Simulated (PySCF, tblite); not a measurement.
# C₆H₈B₂: geometry, infrared bands and NMR shifts

What infrared bands and NMR shifts should C₆H₈B₂ (`BC1=CC(=C)BC=C1`) show?

The runs use tblite 0.8.0 and PySCF 2.14.0, with density-fitted response routines of our own; the level of theory stands in each step. All values are computed, except where a source is named. Atoms are numbered from 0 throughout.

## 1. Starting geometry

16 atoms, charge 0, multiplicity 1; geometry from: force field or distance geometry start.

Bonds of the start (Å): B0–C1 1.56, C1–C2 1.37, C2–C3 1.48, C3–C4 1.34, C3–B5 1.56, B5–C6 1.56, C6–C7 1.33, C7–C1 1.49, B0–H8 1.18, B0–H9 1.19, C2–H10 1.08, C4–H11 1.08, C4–H12 1.08, B5–H13 1.19, C6–H14 1.09, C7–H15 1.09.

## 2. Optimising the geometry with GFN2-xTB

The job: settings as JSON, then the geometry in Å.

```
{"job": {"kind": "relax", "xc": "GFN2-xTB", "basis": "xTB"}, "charge": 0, "multiplicity": 1}
B     -2.333900    -1.418800    -0.021400
C     -1.105900    -0.450400    -0.019100
C      0.153700    -0.977000    -0.003400
C      1.348600    -0.105000    -0.004800
C      2.573100    -0.640800     0.013600
B      1.133100     1.437700     0.009000
C     -0.348200     1.916800     0.003900
C     -1.336500     1.021100     0.002300
H     -2.191600    -2.592200    -0.025500
H     -3.442800    -0.975500    -0.018500
H      0.276600    -2.052200    -0.014000
H      2.712800    -1.715800     0.002400
H      3.450600    -0.007400     0.023900
H      2.042400     2.203400     0.017500
H     -0.574100     2.981500     0.014800
H     -2.365400     1.383500     0.007800
```

Command:

```bash
> OMP_NUM_THREADS=1 python probes_run.py task.json out
```

The driver reads the jobs from task.json and runs them one after another.

**Question.** This job is followed by: GFN2-xTB harmonic vibrations, gas phase; GIAO PBE0/pcSseg-1 NMR shielding, non-relativistic, gas phase. What will the session give for the following? strongest single infrared mode (GFN2-xTB); zero-point energy (GFN2-xTB); ¹³C shifts against TMS (PBE0/pcSseg-1); ¹H shifts against TMS (PBE0/pcSseg-1, means over atoms taken as alike); ¹¹B shifts against BF3·OEt2 (PBE0/pcSseg-1); surface potential, least and greatest.

As calculated:

| quantity | value |
| --- | --- |
| strongest single infrared mode (GFN2-xTB) | 2631 cm⁻¹, 223 km/mol |
| zero-point energy (GFN2-xTB) | 74.3 kcal/mol |
| ¹³C shifts against TMS (PBE0/pcSseg-1) | 176.2, 172.3, 167.8, 157.2, 150.0, 140.4 ppm |
| ¹H shifts against TMS (PBE0/pcSseg-1, means over atoms taken as alike) | 8.50, 7.96, 7.72, 7.69, 7.52, 7.20, 6.57 ppm |
| ¹¹B shifts against BF3·OEt2 (PBE0/pcSseg-1) | 74.8, 51.5 ppm |
| surface potential, least and greatest | -0.57 V and 1.21 V |

**Reading.** Over 26 steps the energy fell by 0.121 eV; of the close pairs, C1–C7 changed most, 1.490 to 1.453 Å. No mode is imaginary among the 42: a minimum at this level. The strongest single mode, at 2631 cm⁻¹, moves mainly H9 and H8. Unscaled tight-binding wavenumbers are off by several per cent, some by more. Its intensities can rank the bands wrongly. At PBE0/pcSseg-1: The largest span, 278 ppm, is at C3, where the paramagnetic term is -229 ppm. At PBE0/pcSseg-1, counted by nearest atom on the grid, the HOMO lies on C6 27 %; C1, C2 about 17 % each, the LUMO on C4 27 %; C2 15 %.

Wall-clock times with 16 atoms in the input: PBE0/pcSseg-1 NMR shielding in PySCF, 34 s, on one thread of Arm Neoverse V1. The hosts were shared, so the times are rough.
